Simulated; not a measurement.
# ZnAuC2N2: from a guess to a relaxed structure, part 3 of 4

Where does this trial cell of ZnAuC2N2 go when cell and atoms are let free?

DFT PBE, scalar-relativistic, plane waves, PAW.

### 6 Final relaxation

The end of the coarse run is made exact in the group found at a tolerance of 0.06 Å and reduced to its primitive cell.

Input file input.yaml:

```yaml
crystal:
  lattice:
    - [3.4222638094, 0.0, 0.0]
    - [1.7030924586, 2.9749199615, 0.0]
    - [0.3434510263, 0.3360860366, 9.951685056]
  atoms:
    - { symbol: Zn, position: [0.0, 0.0, 0.0] }
    - { symbol: C, position: [0.9992049516, 0.998899411, 0.8134156363] }
    - { symbol: C, position: [0.0007950484, 0.001100589, 0.1865843637] }
    - { symbol: Au, position: [0.0, 0.0, 0.5] }
    - { symbol: "N", position: [0.9999506896, 0.9982668657, 0.696189532] }
    - { symbol: "N", position: [4.93104e-05, 0.0017331343, 0.303810468] }
basis:
  ecutwfc: 420
kpoints:
  mp_grid: { grid: [12, 12, 4] }
hamiltonian:
  xc: pbe
scf:
  occupations: { method: gaussian, width: 0.1 }
output:
  forces: true
  stress: true
  eigenvalues: true
relax:
  adjacent_minimum: "off"
  f_tol: 0.01
  max_steps: 80
  cell: { stress_tol: 0.05 }
```

Command:

```sh
> dft run input.yaml --threads 1 --pin off --max-ram 2560MiB --backend cpu --events-out ev --progress --plain --runs-dir out
```

Log:

```text
Warning: RAYON_NUM_THREADS=1 ignored (pool sized by the plan → 1); use --threads N
Engine: dft, x86_64-unknown-linux-gnu
Pseudopotentials: kind: paw
Pseudopotential: Zn, paw, valence charge 12, recommended cutoff 420 eV (normal), Zn.paw
Pseudopotential: C, paw, valence charge 4, recommended cutoff 420 eV (normal), C.paw
Pseudopotential: Au, paw, valence charge 19, recommended cutoff 420 eV (normal), Au.paw
Pseudopotential: N, paw, valence charge 5, recommended cutoff 420 eV (normal), N.paw
Functional definition: PBE
  parameter kappa = 0.804
  parameter beta = 0.06672455060314922
  exchange = pbe_x(kappa = kappa, mu = beta*pi^2/3)
  correlation = pbe_c(beta = beta)
Crystal: 6 atoms, lattice volume = 101.318 Å³
Basis set: ecut = 420 eV, 1975 PW (Γ), exchange–correlation on 48×48×144 points (8 copies of the dense FFT grid, shifted against one another)
Bands: 31, of which v1, the nominal top of the filled ones, is band 25 counted from 1 (24 counted from 0)
Symmetry: 2 space group operations
Space group: P-1 (ITA 2), of the structure as read, at distance tolerance 4.7e-5 Å
k-points: 292 of 576
Non-local potential: Zn, projectors of the file, l = 0: 2, l = 1: 2, l = 2: 3, l = 3: 1
Non-local potential: C, projectors of the file, l = 0: 2, l = 1: 2, l = 2: 1
Non-local potential: Au, projectors of the file, l = 0: 3, l = 1: 2, l = 2: 2, l = 3: 1
Non-local potential: N, projectors of the file, l = 0: 2, l = 1: 2, l = 2: 1
PAW form: soft (Blöchl's): semilocal exchange-correlation on the pseudo side does not see the compensation charge
PAW one-centre angular grid: Zn, 590 points (default); XC on 64 Gauss nodes
PAW one-centre angular grid: C, 110 points (default); XC on 64 Gauss nodes
PAW one-centre angular grid: Au, 590 points (default); XC on 64 Gauss nodes
PAW one-centre angular grid: N, 110 points (default); XC on 64 Gauss nodes
Initial density: superposition of atomic densities (neutral atoms: chi_scale 0, normalization atom), corrected by the library's trained network
Initial wavefunctions: pseudopotential atomic-orbital guess
Functional: x = pbe(κ = 0.804, μ = 0.2195149727645171), c = pbe(β = 0.06672455060314922)
SCF iter   1: F=—  HF=-17735.074263 eV  |F-HF|=—  |Δ(HF+E_count)|=         —  Δρ=1.12e-2  dr2=3.42e-1  ethr=1.77e-3  ⟨swp⟩=6.2  Hψ=40033  notcnv=0  defer=1
preconditioner: auto → LDOS  [metal: Δε(μ)=0.012 eV  Ē_g=10.936 eV  σ=0.100 eV  W_gap=0.07  n_scr=24 (ndim 8)  ℏωp=23.6 eV  f_vac=0.051  D(μ)=1.19/eV (n_scr^D=4)  β→1.0]
SCF iter   2: F=—  HF=-17735.031455 eV  |F-HF|=—  |Δ(HF+E_count)|=   4.28e-2  Δρ=1.33e-2  dr2=3.39e-1  ethr=6.98e-4  ⟨swp⟩=2.2  Hψ=19000  notcnv=0  defer=320
SCF iter   3: F=—  HF=-17734.992889 eV  |F-HF|=—  |Δ(HF+E_count)|=   3.86e-2  Δρ=4.57e-3  dr2=3.73e-2  ethr=6.92e-4  ⟨swp⟩=2.0  Hψ=16320  notcnv=0  defer=320
SCF iter   4: F=—  HF=-17734.985774 eV  |F-HF|=—  |Δ(HF+E_count)|=   7.12e-3  Δρ=3.00e-3  dr2=6.63e-3  ethr=7.61e-5  ⟨swp⟩=2.0  Hψ=16859  notcnv=0  defer=323
SCF iter   5: F=—  HF=-17734.982820 eV  |F-HF|=—  |Δ(HF+E_count)|=   2.95e-3  Δρ=5.14e-4  dr2=3.29e-4  ethr=1.35e-5  ⟨swp⟩=2.0  Hψ=13495  notcnv=0  defer=323
SCF iter   6: F=—  HF=-17734.982922 eV  |F-HF|=—  |Δ(HF+E_count)|=   1.02e-4  Δρ=1.51e-4  dr2=2.57e-5  ethr=6.71e-7  ⟨swp⟩=2.2  Hψ=12772  notcnv=0  defer=323
SCF iter   7: F=—  HF=-17734.982804 eV  |F-HF|=—  |Δ(HF+E_count)|=   1.18e-4  Δρ=6.36e-5  dr2=3.92e-6  ethr=5.24e-8  ⟨swp⟩=2.1  Hψ=14162  notcnv=0  defer=323
SCF iter   8: F=—  HF=-17734.982805 eV  |F-HF|=—  |Δ(HF+E_count)|=   1.43e-6  Δρ=1.29e-5  dr2=1.23e-7  ethr=8.00e-9  ⟨swp⟩=2.1  Hψ=14919  notcnv=0  defer=323
SCF iter   9: F=-17734.982805 eV  HF=-17734.982805 eV  |F-HF|=1.84e-8  |Δ(HF+E_count)|=   1.96e-7  Δρ=3.67e-6  dr2=1.00e-8  ethr=2.04e-10  ⟨swp⟩=9.6  Hψ=37179  notcnv=0
SCF 1 converged in 9 iterations: F = -17734.982805 eV  dr2 = 1.00e-8
relax step   1: F+E_penalty+E_count = -17734.98280520 eV  Δ(F+E_penalty+E_count) = +0.000e0 eV  max|allowed force component| = 6.948e-2 eV/Å  Δτ_max = 0.0000 Å  P = -0.039 GPa  Ω = 101.318 Å³  (9 SCF iters, dr2 threshold 1.00e-7 eV, accepted)
Crystal: 6 atoms, lattice volume = 101.339 Å³
Initial density: handed on by an earlier stage of this run
Initial wavefunctions: those handed on with the density
iter 1 solved again at ethr=3.44e-7 eV; its pass at ethr=3.10e-3 eV (dr2=1.68e-4 eV) is discarded
SCF iter   1: F=—  HF=-17734.984283 eV  |F-HF|=—  |Δ(HF+E_count)|=         —  Δρ=7.48e-4  dr2=1.47e-4  ethr=3.44e-7  ⟨swp⟩=2.7  Hψ=48797  notcnv=0
preconditioner: auto → LDOS  [metal: Δε(μ)=0.002 eV  Ē_g=10.907 eV  σ=0.100 eV  W_gap=0.01  n_scr=24 (ndim 8)  ℏωp=23.6 eV  f_vac=0.042  D(μ)=1.25/eV (n_scr^D=4)  β→1.0]
SCF iter   2: F=—  HF=-17734.984193 eV  |F-HF|=—  |Δ(HF+E_count)|=   9.05e-5  Δρ=1.24e-4  dr2=1.77e-5  ethr=3.01e-7  ⟨swp⟩=2.5  Hψ=14881  notcnv=0
SCF iter   3: F=—  HF=-17734.984194 eV  |F-HF|=—  |Δ(HF+E_count)|=   1.64e-6  Δρ=1.42e-4  dr2=2.04e-5  ethr=3.61e-8  ⟨swp⟩=2.0  Hψ=15053  notcnv=0
SCF iter   4: F=—  HF=-17734.984189 eV  |F-HF|=—  |Δ(HF+E_count)|=   5.36e-6  Δρ=3.00e-5  dr2=1.24e-6  ethr=3.61e-8  ⟨swp⟩=2.0  Hψ=11811  notcnv=0
SCF iter   5: F=-17734.984189 eV  HF=-17734.984189 eV  |F-HF|=4.77e-9  |Δ(HF+E_count)|=   2.81e-7  Δρ=6.10e-6  dr2=2.51e-8  ethr=6.16e-10  ⟨swp⟩=6.1  Hψ=40367  notcnv=0
SCF 2 converged in 5 iterations: F = -17734.984189 eV  dr2 = 2.51e-8
relax step   2: F+E_penalty+E_count = -17734.98418854 eV  Δ(F+E_penalty+E_count) = -1.383e-3 eV  max|allowed force component| = 1.149e-2 eV/Å  Δτ_max = 0.0017 Å  P = -0.041 GPa  Ω = 101.339 Å³  energy of the carried Pulay correction = -4.248e-5 eV  (5 SCF iters, dr2 threshold 3.02e-7 eV, accepted)
Crystal: 6 atoms, lattice volume = 101.352 Å³
Basis set: ecut = 420 eV, 1985 PW (Γ), exchange–correlation on 48×48×144 points (8 copies of the dense FFT grid, shifted against one another)
iter 1 solved again at ethr=1.75e-6 eV; its pass at ethr=3.10e-3 eV (dr2=8.58e-4 eV) is discarded
SCF iter   1: F=—  HF=-17734.985357 eV  |F-HF|=—  |Δ(HF+E_count)|=         —  Δρ=1.64e-3  dr2=6.84e-4  ethr=1.75e-6  ⟨swp⟩=2.0  Hψ=51473  notcnv=0
preconditioner: auto → LDOS  [metal: Δε(μ)=0.009 eV  Ē_g=10.910 eV  σ=0.100 eV  W_gap=0.05  n_scr=24 (ndim 8)  ℏωp=23.6 eV  f_vac=0.042  D(μ)=1.26/eV (n_scr^D=4)  β→1.0]
SCF iter   2: F=—  HF=-17734.985595 eV  |F-HF|=—  |Δ(HF+E_count)|=   2.38e-4  Δρ=1.60e-4  dr2=2.03e-5  ethr=1.40e-6  ⟨swp⟩=2.2  Hψ=14882  notcnv=0
SCF iter   3: F=—  HF=-17734.985458 eV  |F-HF|=—  |Δ(HF+E_count)|=   1.37e-4  Δρ=1.89e-4  dr2=2.39e-5  ethr=4.14e-8  ⟨swp⟩=2.0  Hψ=15749  notcnv=0
SCF iter   4: F=—  HF=-17734.985450 eV  |F-HF|=—  |Δ(HF+E_count)|=   8.01e-6  Δρ=8.55e-5  dr2=4.43e-6  ethr=4.14e-8  ⟨swp⟩=2.3  Hψ=14885  notcnv=0
SCF iter   5: F=—  HF=-17734.985448 eV  |F-HF|=—  |Δ(HF+E_count)|=   1.91e-6  Δρ=1.32e-5  dr2=1.52e-7  ethr=9.04e-9  ⟨swp⟩=2.0  Hψ=12014  notcnv=0
SCF iter   6: F=-17734.985448 eV  HF=-17734.985448 eV  |F-HF|=3.09e-9  |Δ(HF+E_count)|=   5.39e-9  Δρ=4.00e-6  dr2=1.18e-8  ethr=2.82e-10  ⟨swp⟩=6.0  Hψ=40079  notcnv=0
SCF 3 converged in 6 iterations: F = -17734.985448 eV  dr2 = 1.18e-8
relax step   3: F+E_penalty+E_count = -17734.98544816 eV  Δ(F+E_penalty+E_count) = -1.260e-3 eV  max|allowed force component| = 3.458e-2 eV/Å  Δτ_max = 0.0036 Å  P = -0.024 GPa  Ω = 101.352 Å³  energy of the carried Pulay correction = -6.759e-5 eV  (6 SCF iters, dr2 threshold 1.38e-7 eV, accepted)
Crystal: 6 atoms, lattice volume = 101.315 Å³
Basis set: ecut = 420 eV, 1987 PW (Γ), exchange–correlation on 48×48×144 points (8 copies of the dense FFT grid, shifted against one another)
iter 1 solved again at ethr=4.34e-8 eV; its pass at ethr=3.10e-3 eV (dr2=2.13e-5 eV) is discarded
SCF iter   1: F=—  HF=-17734.985685 eV  |F-HF|=—  |Δ(HF+E_count)|=         —  Δρ=1.35e-4  dr2=1.93e-5  ethr=4.34e-8  ⟨swp⟩=2.5  Hψ=45029  notcnv=0
preconditioner: auto → LDOS  [metal: Δε(μ)=0.009 eV  Ē_g=10.912 eV  σ=0.100 eV  W_gap=0.05  n_scr=24 (ndim 8)  ℏωp=23.6 eV  f_vac=0.042  D(μ)=1.26/eV (n_scr^D=4)  β→1.0]
SCF iter   2: F=—  HF=-17734.985546 eV  |F-HF|=—  |Δ(HF+E_count)|=   1.39e-4  Δρ=1.02e-4  dr2=1.70e-5  ethr=3.94e-8  ⟨swp⟩=2.0  Hψ=15022  notcnv=0
SCF iter   3: F=—  HF=-17734.985542 eV  |F-HF|=—  |Δ(HF+E_count)|=   3.43e-6  Δρ=2.44e-5  dr2=8.93e-7  ethr=3.47e-8  ⟨swp⟩=2.0  Hψ=14504  notcnv=0
SCF iter   4: F=-17734.985542 eV  HF=-17734.985542 eV  |F-HF|=5.28e-8  |Δ(HF+E_count)|=   8.63e-8  Δρ=6.40e-6  dr2=6.42e-8  ethr=1.52e-10  ⟨swp⟩=3.9  Hψ=41678  notcnv=0
SCF 4 converged in 4 iterations: F = -17734.985542 eV  dr2 = 6.42e-8
relax step   4: F+E_penalty+E_count = -17734.98554234 eV  Δ(F+E_penalty+E_count) = -9.418e-5 eV  max|allowed force component| = 5.625e-3 eV/Å  Δτ_max = 0.0004 Å  P = +0.006 GPa  Ω = 101.315 Å³  energy of the carried Pulay correction = +4.906e-6 eV  (4 SCF iters, dr2 threshold 7.47e-8 eV, accepted)
Initial wavefunctions: pseudopotential atomic-orbital guess (no wavefunctions were taken with the density)
iter 1 solved again at ethr=7.98e-8 eV; its pass at ethr=3.10e-3 eV (dr2=3.91e-5 eV) is discarded
SCF iter   1: F=—  HF=-17734.985733 eV  |F-HF|=—  |Δ(HF+E_count)|=         —  Δρ=1.79e-4  dr2=1.41e-6  ethr=7.98e-8  ⟨swp⟩=3.6  Hψ=64523  notcnv=0
SCF iter   2: F=—  HF=-17734.986190 eV  |F-HF|=—  |Δ(HF+E_count)|=   4.57e-4  Δρ=1.25e-5  dr2=1.12e-7  ethr=2.88e-9  ⟨swp⟩=2.0  Hψ=15929  notcnv=0
SCF iter   3: F=—  HF=-17734.986190 eV  |F-HF|=—  |Δ(HF+E_count)|=   2.14e-8  Δρ=1.27e-5  dr2=1.03e-7  ethr=2.29e-10  ⟨swp⟩=2.0  Hψ=15013  notcnv=0
SCF iter   4: F=—  HF=-17734.986190 eV  |F-HF|=—  |Δ(HF+E_count)|=   3.17e-8  Δρ=5.72e-6  dr2=2.05e-8  ethr=2.11e-10  ⟨swp⟩=2.0  Hψ=13519  notcnv=0
SCF iter   5: F=—  HF=-17734.986190 eV  |F-HF|=—  |Δ(HF+E_count)|=   8.42e-9  Δρ=1.17e-6  dr2=1.24e-9  ethr=4.18e-11  ⟨swp⟩=2.0  Hψ=11721  notcnv=0
SCF iter   6: F=—  HF=-17734.986190 eV  |F-HF|=—  |Δ(HF+E_count)|=  4.15e-10  Δρ=3.81e-7  dr2=2.61e-10  ethr=2.53e-12  ⟨swp⟩=2.0  Hψ=14124  notcnv=0
SCF iter   7: F=-17734.986190 eV  HF=-17734.986190 eV  |F-HF|=1.82e-11  |Δ(HF+E_count)|=  2.18e-11  Δρ=8.77e-8  dr2=1.82e-11  ethr=1.00e-12  ⟨swp⟩=4.6  Hψ=31482  notcnv=0
SCF 5 converged in 7 iterations: F = -17734.986190 eV  dr2 = 1.82e-11
relax step   5: F+E_penalty+E_count = -17734.98618987 eV  Δ(F+E_penalty+E_count) = -6.475e-4 eV  max|allowed force component| = 6.062e-3 eV/Å  Δτ_max = 0.0000 Å  P = +0.015 GPa  Ω = 101.315 Å³  stress off target by 7.59e-2 GPa  SCF on the basis re-selected at this cell (its energy is not comparable with the rows above)  (7 SCF iters)
basis re-selected at this cell: Δ(F+E_penalty+E_count) = -6.475e-4 eV, ΔP = +0.009 GPa vs the last step (what re-selecting the basis moved, of the pressure what is left beyond the Pulay correction that the steps carried, after the strain that the cell walked since its last selection, with what the two solves' SCF thresholds leave and, on support functions, any second-order correction that the steps lacked; it is no measure of the basis error at this ecutwfc). This SCF's stress stands 7.59e-2 GPa from its target on what of the cell is left free (relax.cell.stress_tol is 5.00e-2 GPa) and its largest allowed force component is 6.06e-3 eV/Å (relax.f_tol is 1.00e-2 eV/Å): not within both, so this SCF does not close the relaxation
Crystal: 6 atoms, lattice volume = 101.470 Å³
Basis set: ecut = 420 eV, 1981 PW (Γ), exchange–correlation on 48×48×144 points (8 copies of the dense FFT grid, shifted against one another)
iter 1 solved again at ethr=6.58e-7 eV; its pass at ethr=3.10e-3 eV (dr2=3.23e-4 eV) is discarded
SCF iter   1: F=—  HF=-17734.986206 eV  |F-HF|=—  |Δ(HF+E_count)|=         —  Δρ=7.18e-4  dr2=2.95e-4  ethr=6.58e-7  ⟨swp⟩=2.9  Hψ=48171  notcnv=0
preconditioner: auto → LDOS  [metal: Δε(μ)=0.012 eV  Ē_g=10.910 eV  σ=0.100 eV  W_gap=0.06  n_scr=24 (ndim 8)  ℏωp=23.6 eV  f_vac=0.042  D(μ)=1.26/eV (n_scr^D=4)  β→1.0]
SCF iter   2: F=—  HF=-17734.986237 eV  |F-HF|=—  |Δ(HF+E_count)|=   3.19e-5  Δρ=2.50e-4  dr2=9.92e-5  ethr=6.02e-7  ⟨swp⟩=2.1  Hψ=14190  notcnv=0
SCF iter   3: F=—  HF=-17734.986084 eV  |F-HF|=—  |Δ(HF+E_count)|=   1.53e-4  Δρ=1.48e-4  dr2=3.12e-5  ethr=2.03e-7  ⟨swp⟩=2.0  Hψ=15013  notcnv=0
SCF iter   4: F=—  HF=-17734.986074 eV  |F-HF|=—  |Δ(HF+E_count)|=   1.05e-5  Δρ=4.39e-5  dr2=3.32e-6  ethr=6.36e-8  ⟨swp⟩=2.0  Hψ=10565  notcnv=0
SCF iter   5: F=—  HF=-17734.986072 eV  |F-HF|=—  |Δ(HF+E_count)|=   1.43e-6  Δρ=1.94e-5  dr2=4.12e-7  ethr=6.78e-9  ⟨swp⟩=2.2  Hψ=13941  notcnv=0
SCF iter   6: F=—  HF=-17734.986072 eV  |F-HF|=—  |Δ(HF+E_count)|=   9.20e-8  Δρ=4.87e-6  dr2=6.09e-8  ethr=8.40e-10  ⟨swp⟩=2.0  Hψ=11724  notcnv=0
SCF iter   7: F=-17734.986072 eV  HF=-17734.986072 eV  |F-HF|=3.49e-9  |Δ(HF+E_count)|=   1.16e-9  Δρ=2.05e-6  dr2=4.74e-9  ethr=2.94e-11  ⟨swp⟩=4.7  Hψ=32268  notcnv=0
SCF 6 converged in 7 iterations: F = -17734.986072 eV  dr2 = 4.74e-9
relax step   6: F+E_penalty+E_count = -17734.98607221 eV  Δ(F+E_penalty+E_count) = +1.177e-4 eV  max|allowed force component| = 4.609e-3 eV/Å  Δτ_max = 0.0018 Å  P = -0.018 GPa  Ω = 101.470 Å³  energy of the carried Pulay correction = -3.251e-4 eV  (7 SCF iters, dr2 threshold 1.44e-8 eV, accepted)
iter 1 solved again at ethr=7.85e-8 eV; its pass at ethr=3.10e-3 eV (dr2=3.85e-5 eV) is discarded
SCF iter   1: F=—  HF=-17734.986437 eV  |F-HF|=—  |Δ(HF+E_count)|=         —  Δρ=8.40e-5  dr2=2.30e-7  ethr=7.85e-8  ⟨swp⟩=3.6  Hψ=64531  notcnv=0
preconditioner: auto → LDOS  [metal: Δε(μ)=0.012 eV  Ē_g=10.910 eV  σ=0.100 eV  W_gap=0.07  n_scr=24 (ndim 8)  ℏωp=23.6 eV  f_vac=0.042  D(μ)=1.26/eV (n_scr^D=4)  β→1.0]
SCF iter   2: F=—  HF=-17734.986454 eV  |F-HF|=—  |Δ(HF+E_count)|=   1.71e-5  Δρ=7.61e-6  dr2=3.31e-8  ethr=4.69e-10  ⟨swp⟩=2.2  Hψ=16260  notcnv=0
SCF iter   3: F=—  HF=-17734.986454 eV  |F-HF|=—  |Δ(HF+E_count)|=   1.85e-9  Δρ=5.24e-6  dr2=1.94e-8  ethr=6.75e-11  ⟨swp⟩=2.0  Hψ=14993  notcnv=0
SCF iter   4: F=—  HF=-17734.986454 eV  |F-HF|=—  |Δ(HF+E_count)|=  7.24e-10  Δρ=1.25e-6  dr2=1.26e-9  ethr=3.95e-11  ⟨swp⟩=2.0  Hψ=13069  notcnv=0
SCF iter   5: F=—  HF=-17734.986454 eV  |F-HF|=—  |Δ(HF+E_count)|=  1.24e-10  Δρ=3.75e-7  dr2=1.80e-10  ethr=2.58e-12  ⟨swp⟩=2.0  Hψ=13510  notcnv=0
SCF iter   6: F=-17734.986454 eV  HF=-17734.986454 eV  |F-HF|=3.64e-12  |Δ(HF+E_count)|=  5.82e-11  Δρ=9.57e-8  dr2=1.35e-11  ethr=1.00e-12  ⟨swp⟩=4.5  Hψ=30846  notcnv=0
SCF 7 converged in 6 iterations: F = -17734.986454 eV  dr2 = 1.35e-11
relax step   7: F+E_penalty+E_count = -17734.98645401 eV  Δ(F+E_penalty+E_count) = -3.818e-4 eV  max|allowed force component| = 4.678e-3 eV/Å  Δτ_max = 0.0000 Å  P = -0.013 GPa  Ω = 101.470 Å³  stress off target by 4.75e-2 GPa  SCF on the basis re-selected at this cell (its energy is not comparable with the rows above)  (6 SCF iters)
basis re-selected at this cell: Δ(F+E_penalty+E_count) = -3.818e-4 eV, ΔP = +0.005 GPa vs the last step (what re-selecting the basis moved, of the pressure what is left beyond the Pulay correction that the steps carried, after the strain that the cell walked since its last selection, with what the two solves' SCF thresholds leave and, on support functions, any second-order correction that the steps lacked; it is no measure of the basis error at this ecutwfc). This SCF's stress stands 4.75e-2 GPa from its target on what of the cell is left free (relax.cell.stress_tol is 5.00e-2 GPa) and its largest allowed force component is 4.68e-3 eV/Å (relax.f_tol is 1.00e-2 eV/Å): within both
SCF converged after 6 iterations
Free energy (F): -17734.986454 eV
Harris-Foulkes:  -17734.986454 eV  (|F-HF|=3.64e-12)
Internal energy: -17734.980148 eV  (E = F + TS)
E sigma→0 (E₀):  -17734.983301 eV
Entropy (-TS):   -0.006306 eV (-1.051 meV/atom)
Fermi energy:    6.111618 eV
--- Per-component energies (eV) ---
  E_band       = -560.550105
  E_kinetic    = 1161.950842
  E_local      = -6215.308591  (includes V_loc(G=0)·N_el)
  E_nonlocal   = 832.463502
  E_hartree    = 2524.444366
  E_xc         = -573.318897
  E_vxc        = -587.463504  (∫ρ·V_xc dr)
  E_paw        = -11982.457940  (= ΣΔE_a)
  E_vpaw       = -801.082303  (= ΣTr[D̂ρ^β])
  E_aug_tail   = 0.001254  (compensation charges beyond the density's cutoff)
  E_ewald      = -3482.754685
  E_smearing   = -0.006306  (= −TS)
  E_closure    = 0.000000  (closes the sum)
  Σ components = -17734.986454   (vs F -17734.986454, Δ=0.00e0)
--- Forces (eV/Å), atoms counted from 1 ---
  atom   1  Zn     0.00000000     0.00000000     0.00000000
  atom   2  C      0.00412189     0.00408795    -0.00096432
  atom   3  C     -0.00412189    -0.00408795     0.00096432
  atom   4  Au     0.00000000     0.00000000     0.00000000
  atom   5  N     -0.00381715    -0.00383366    -0.00467788
  atom   6  N      0.00381715     0.00383366     0.00467788
  max |Σ_I F_I| component: 0.00e0 eV/Å
--- Stress (GPa, compression-positive) ---
        0.003238       0.003762      -0.012761
        0.003762       0.000157      -0.011206
       -0.012761      -0.011206      -0.042080
  P = ⅓ Tr σ = -0.0129 GPa (-0.129 kbar)
--- Band table (eV; the first three rows and the last of 292) ---
  k-point 0: bands = ["-99.6503", "-51.5611", "-50.8553", "-50.8553", "-13.2413", "-13.0994", "-5.3112", "-3.7104", "-2.8953", "-2.0878", "-2.0875", "-1.9786", "-1.9779", "-1.3572", "-0.2765", "0.6804", "0.6815", "0.8483", "1.5712", "1.5730", "2.2409", "2.2451", "3.2478", "3.2488", "7.5807", "9.4090", "9.4122", "10.0171", "10.6895", "10.6914", "11.7934"]
  k-point 1: bands = ["-99.6503", "-51.5611", "-50.8553", "-50.8553", "-13.2362", "-13.1050", "-5.1816", "-4.1656", "-2.4223", "-2.0870", "-2.0867", "-1.9786", "-1.9779", "-1.3063", "-0.5073", "0.6503", "0.6515", "0.8511", "1.6337", "1.6355", "2.2409", "2.2451", "3.2005", "3.2016", "7.7106", "9.5835", "9.5866", "9.8738", "10.4894", "10.4915", "11.8279"]
  k-point 2: bands = ["-99.6503", "-51.5611", "-50.8553", "-50.8553", "-13.2306", "-13.1110", "-4.9146", "-4.6221", "-2.0861", "-2.0859", "-2.0583", "-1.9786", "-1.9779", "-1.0141", "-1.0054", "0.6230", "0.6243", "0.8534", "1.6965", "1.6982", "2.2409", "2.2451", "3.1509", "3.1520", "7.8555", "9.7183", "9.9526", "9.9556", "10.0963", "10.0987", "11.8599"]
  k-point 291: bands = ["-99.6500", "-51.5595", "-50.8721", "-50.8598", "-13.0066", "-12.8878", "-4.6412", "-4.2524", "-2.2940", "-2.1233", "-2.0650", "-1.8251", "-1.6680", "-0.7236", "-0.3156", "0.2065", "0.3573", "0.5306", "1.3916", "1.5268", "2.0642", "2.9471", "3.1705", "4.5359", "5.6184", "6.7647", "9.2123", "9.5742", "9.8351", "10.5327", "11.1231"]
--- Relaxed structure (5 steps of the walk, 5 accepted, 2 SCFs on fresh bases) ---
  F+E_penalty+E_count = -17734.98645401 eV   max|allowed force component| = 4.678e-3 eV/Å   (the final SCF, on the basis selected at the relaxed cell)
  cell:  # Å, volume = 101.4703 Å³
    - [3.429180108982527, 0.002830808470803041, -0.054701162275007674]
    - [1.7089951380579396, 2.9720943293331397, -0.07387912575289228]
    - [0.18535627852433434, 0.17981487662294604, 9.9549743723836]
  atoms:
    - { symbol: Zn, position: [0.0, 0.0, 0.0] }
    - { symbol: C, position: [0.9998652487747556, 0.9997017414138564, 0.8134338365511724] }
    - { symbol: C, position: [0.00013475122524413043, 0.00029825858614409596, 0.18656616344882784] }
    - { symbol: Au, position: [0.0, 6.938893903907228e-18, 0.5] }
    - { symbol: N, position: [1.0000429806528603, 1.000174234115284, 0.6961094012195764] }
    - { symbol: N, position: [-4.298065286042867e-5, -0.00017423411528368765, 0.3038905987804236] }
```

Wall time 4.1 min (1 thread of Intel Xeon at 2.80GHz (Skylake/Cascade Lake), shared host); peak memory 0.97 GiB.

Relaxation path:

```csv
step,energy from step 1 (eV/cell),largest force component (eV/Å),pressure (GPa),volume (Å³)
1,0.0000,0.0695,-0.04,101.32
2,-0.0014,0.0115,-0.04,101.34
3,-0.0026,0.0346,-0.02,101.35
4,-0.0027,0.0056,0.01,101.32
5,-0.0034,0.0061,0.01,101.32
6,-0.0033,0.0046,-0.02,101.47
7,-0.0036,0.0047,-0.01,101.47
```

Step 1 is the start. Steps 5, 7 each repeat the geometry before them on a plane-wave basis chosen anew, so the energy can jump there without any move.

|  | before | after | change |
| --- | --- | --- | --- |
| a (Å) | 3.422 | 3.430 | +0.2 % |
| b (Å) | 3.428 | 3.429 | 0.0 % |
| c (Å) | 9.963 | 9.958 | 0.0 % |
| α (°) | 87.34 | 89.81 | +2.8 % |
| β (°) | 88.02 | 89.85 | +2.1 % |
| γ (°) | 60.21 | 60.04 | -0.3 % |
| volume (Å³/atom) | 16.89 | 16.91 | +0.2 % |
| shortest distance (Å) | 1.168 | 1.168 | 0.0 % |
| space group (0.01 Å) | P-1 | C2/m | changed |

Forces and stress were held to the start's 2 operations: a distortion of lower symmetry was not tested.

[end of part 3 of 4]
